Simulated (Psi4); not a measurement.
# SiF3 (trifluorosilyl): UB3LYP/6-31G(d) (spherical functions)

What is the energy change on altering one bond length of SiF3 (trifluorosilyl) at UB3LYP/6-31G* (spherical functions)? 

The results are computed with Psi4 1.11.

## (1) The molecule

The species is SiF3 (4 atoms), meant as a doublet with charge 0. As SMILES, `F[Si](F)F`. The shape is that of a PBE0-D4/def2-TZVP optimisation.

Bond lengths: F1–Si2 1.581 Å, Si2–F3 1.581 Å, Si2–F4 1.581 Å. Angles: F1–Si2–F3 107.9°, F1–Si2–F4 107.9°, F3–Si2–F4 107.9°.

## (2) The energy at UB3LYP/6-31G(d) (spherical functions)

calc.in reads:

```
memory 1.6 GB

molecule m {
  0 2
  F      0.784850    -0.507040     1.151700
  Si    -0.282750     0.213060     0.234280
  F     -0.994260    -0.892250    -0.644340
  F      0.492160     1.186230    -0.741640
  symmetry c1
  no_reorient
  no_com
}

set {
  basis 6-31G*
  reference uks
  puream true
  e_convergence 1e-09
  d_convergence 1e-08
  scf_type pk
  dft_radial_points 99
  dft_spherical_points 590
  maxiter 100
}

e_tot, wfn = energy('b3lyp', return_wfn=True)
oeprop(wfn, 'LOWDIN_CHARGES', 'QUADRUPOLE', 'WIBERG_LOWDIN_INDICES')
```

Run with:

```console
$ psi4 calc.in calc.out -n 1
```

calc.out:

```text
[...]
  Running in c1 symmetry.
[...]
  Nuclear repulsion =  176.798451223300987
[...]
  Multiplicity = 2
[...]
  Nalpha       = 21
  Nbeta        = 20
[...]
    Number of basis functions: 60
[...]
   @UKS iter   1:  -589.01845771907153   -3.91304e-01   9.93424e-03 DIIS/ADIIS
[...]
   @UKS iter  10:  -589.12954432019353   -1.93268e-11   9.67091e-09 DIIS
[...]
   @S^2 Observed:                7.509339855E-01
[...]
    Orbital Energies [Eh]
    ---------------------
    Alpha Occupied:
       1A    -66.241917     2A    -24.713044     3A    -24.713007
       4A    -24.712995     5A     -5.389404     6A     -3.748893
       7A     -3.747718     8A     -3.747717     9A     -1.231957
      10A     -1.204897    11A     -1.204875    12A     -0.591440
      13A     -0.519525    14A     -0.519509    15A     -0.492100
      16A     -0.463903    17A     -0.463898    18A     -0.440589
      19A     -0.440569    20A     -0.422843    21A     -0.265491
    Alpha Virtual:
      22A      0.047694    23A      0.047736    24A      0.078852
      25A      0.176866    26A      0.293594    27A      0.294282
[...]
  @UKS Final Energy:  -589.12954432019353
   => Energetics <=
    Nuclear Repulsion Energy =            176.7984512233009866
    One-Electron Energy =               -1171.3823526855317141
    Two-Electron Energy =                 447.8341612190976093
    DFT Exchange-Correlation Energy =     -42.3798040770602640
    Empirical Dispersion Energy =           0.0000000000000000
    VV10 Nonlocal Energy =                  0.0000000000000000
    Total Energy =                       -589.1295443201934177
[...]
 Multipole Moments:
 ------------------------------------------------------------------------------------
     Multipole            Electronic (a.u.)      Nuclear  (a.u.)        Total (a.u.)
 ------------------------------------------------------------------------------------
 L = 1.  Multiply by 2.5417464519 to convert [e a0] to [Debye]
 Dipole X            :          2.3591866           -2.6716003           -0.3124137
 Dipole Y            :         -1.7778871            2.0131252            0.2352381
 Dipole Z            :         -1.9548937            2.2136252            0.2587315
 Magnitude           :                                                    0.4689150
 L = 2.  Multiply by 1.3450342976 to convert [e a0^2] to [Debye ang]
 Quadrupole XX       :        -83.0113438           63.3511946          -19.6601491
 Quadrupole XY       :        -32.3906095           31.4737223           -0.9168872
[...]
```

It took 13 s on 1 thread of Intel Xeon at 2.70GHz, shared host; peak memory 0.56 GiB.

## (3) The distorted shape: energy and gradient at UB3LYP/6-31G(d) (spherical functions)

input.json reads:

```json
{
 "schema_name": "qcschema_input",
 "schema_version": 1,
 "molecule": {
  "schema_name": "qcschema_molecule",
  "schema_version": 2,
  "symbols": ["F", "Si", "F", "F"],
  "geometry": [1.78577229, -1.1622855, 2.43644846, -0.53432006, 0.40262505, 0.44272504, -1.8788791, -1.68610813, -1.21762613, 0.93004761, 2.24164982, -1.40149648],
  "molecular_charge": 0,
  "molecular_multiplicity": 2,
  "fix_symmetry": "c1",
  "fix_com": true,
  "fix_orientation": true
 },
 "driver": "gradient",
 "model": {
  "method": "b3lyp",
  "basis": "6-31G*"
 },
 "keywords": {
  "reference": "uks",
  "puream": true,
  "e_convergence": 1e-09,
  "d_convergence": 1e-08,
  "scf_type": "pk",
  "dft_radial_points": 99,
  "dft_spherical_points": 590,
  "maxiter": 100
 }
}
```

Run with:

```console
$ psi4 --qcschema input.json -n 1 --memory 1600MB
```

stdout:

```text
[...]
  Running in c1 symmetry.
[...]
  Nuclear repulsion =  168.918896827710569
[...]
  Multiplicity = 2
[...]
  Nalpha       = 21
  Nbeta        = 20
[...]
    Number of basis functions: 60
[...]
   @UKS iter   1:  -588.98827408198554   -5.25340e-01   1.01223e-02 DIIS/ADIIS
[...]
   @UKS iter  13:  -589.10937331744560    0.00000e+00   3.58677e-09 DIIS
[...]
   @S^2 Observed:                7.515816491E-01
[...]
    Orbital Energies [Eh]
    ---------------------
    Alpha Occupied:
       1A    -66.264057     2A    -24.727756     3A    -24.727722
       4A    -24.676495     5A     -5.406737     6A     -3.766590
       7A     -3.765427     8A     -3.764521     9A     -1.237033
      10A     -1.218067    11A     -1.138591    12A     -0.594007
      13A     -0.527504    14A     -0.498500    15A     -0.493141
      16A     -0.460325    17A     -0.451970    18A     -0.448316
      19A     -0.394838    20A     -0.389287    21A     -0.282362
    Alpha Virtual:
      22A      0.022234    23A      0.031387    24A      0.052754
      25A      0.170062    26A      0.242864    27A      0.284448
[...]
  @UKS Final Energy:  -589.10937331744560
   => Energetics <=
    Nuclear Repulsion Energy =            168.9188968277105687
    One-Electron Energy =               -1155.7435194122267603
    Two-Electron Energy =                 440.0329455499213509
    DFT Exchange-Correlation Energy =     -42.3176962828507541
    Empirical Dispersion Energy =           0.0000000000000000
    VV10 Nonlocal Energy =                  0.0000000000000000
    Total Energy =                       -589.1093733174456020
[...]
 Multipole Moments:
 ------------------------------------------------------------------------------------
     Multipole            Electronic (a.u.)      Nuclear  (a.u.)        Total (a.u.)
 ------------------------------------------------------------------------------------
 L = 1.  Multiply by 2.5417464519 to convert [e a0] to [Debye]
 Dipole X            :         -0.6227200            0.0519864           -0.5707336
 Dipole Y            :          0.2325171            0.1760564            0.4085735
 Dipole Z            :         -4.5372678            4.5540832            0.0168154
 Magnitude           :                                                    0.7021053
[...]
  -Total Gradient:
     Atom            X                  Y                   Z
    ------   -----------------  -----------------  -----------------
       1        0.054819135398    -0.036903436996     0.048330777003
       2       -0.052787348616     0.034837852686    -0.061188293127
       3        0.005076315039     0.009652916262     0.006019153181
       4       -0.007191694925    -0.007525481251     0.006825617649
[...]
```

The result, in JSON:

```text
{
 "driver": "gradient",
 "model": {
  "method": "b3lyp",
  "basis": "6-31G*"
 },
 "success": true,
 "return_result": [0.05481913539765602, -0.03690343699574737, 0.04833077700288486, -0.05278734861632729, 0.03483785268631086, -0.06118829312730112, 0.005076315039172191, 0.009652916262214734, 0.00601915318054462, -0.007191694925141753, -0.007525481251135974, 0.006825617649261623],
 "properties": {
  "calcinfo_nbasis": 60,
  "calcinfo_nmo": 60,
  "calcinfo_nalpha": 21,
  "calcinfo_nbeta": 20,
  "calcinfo_natom": 4,
  "nuclear_repulsion_energy": 168.91889682771057,
  "return_energy": -589.1093733174456,
  "return_gradient": [0.05481913539765602, -0.03690343699574737, 0.04833077700288486, -0.05278734861632729, 0.03483785268631086, -0.06118829312730112, 0.005076315039172191, 0.009652916262214734, 0.00601915318054462, -0.007191694925141753, -0.007525481251135974, 0.006825617649261623],
  "scf_one_electron_energy": -1155.7435194122268,
  "scf_two_electron_energy": 440.03294554992135,
  "scf_xc_energy": -42.317696282850754,
  "scf_dipole_moment": [-0.570733606624658, 0.40857346874592637, 0.016815401052026502],
  "scf_total_energy": -589.1093733174456,
  "scf_total_gradient": [0.05481913539765602, -0.03690343699574737, 0.04833077700288486, -0.05278734861632729, 0.03483785268631086, -0.06118829312730112, 0.005076315039172191, 0.009652916262214734, 0.00601915318054462, -0.007191694925141753, -0.007525481251135974, 0.006825617649261623],
  "scf_iterations": 13
 }
}
```

Run time: 17 s. Hardware: 1 thread of Intel Xeon at 2.70GHz, shared host; peak memory 0.56 GiB.

## (4) What came out

At UB3LYP/6-31G* (spherical functions):

```
                                                          quantity          value
                                         first shape: total energy  -589.12954 Eh
                                        first shape: dipole moment         1.19 D
                   first shape: HOMO energy (highest over α and β)       -7.22 eV
                    first shape: LUMO energy (lowest over α and β)       -3.64 eV
                                                 first shape: ⟨S²⟩          0.751
                                     distorted shape: total energy  -589.10937 Eh
                                    distorted shape: dipole moment         1.78 D
               distorted shape: HOMO energy (highest over α and β)       -7.68 eV
                distorted shape: LUMO energy (lowest over α and β)       -4.22 eV
                                             distorted shape: ⟨S²⟩          0.752
                         distorted shape: largest force on an atom     4.525 eV/Å
energy change with the F1–Si2 bond stretched from 1.581 to 1.818 Å       0.549 eV
```

What this shows: With the F1–Si2 bond stretched from 1.581 to 1.818 Å the energy rises by 0.55 eV (53.0 kJ/mol). The first shape isn't relaxed at this level, so the change isn't measured from a minimum.
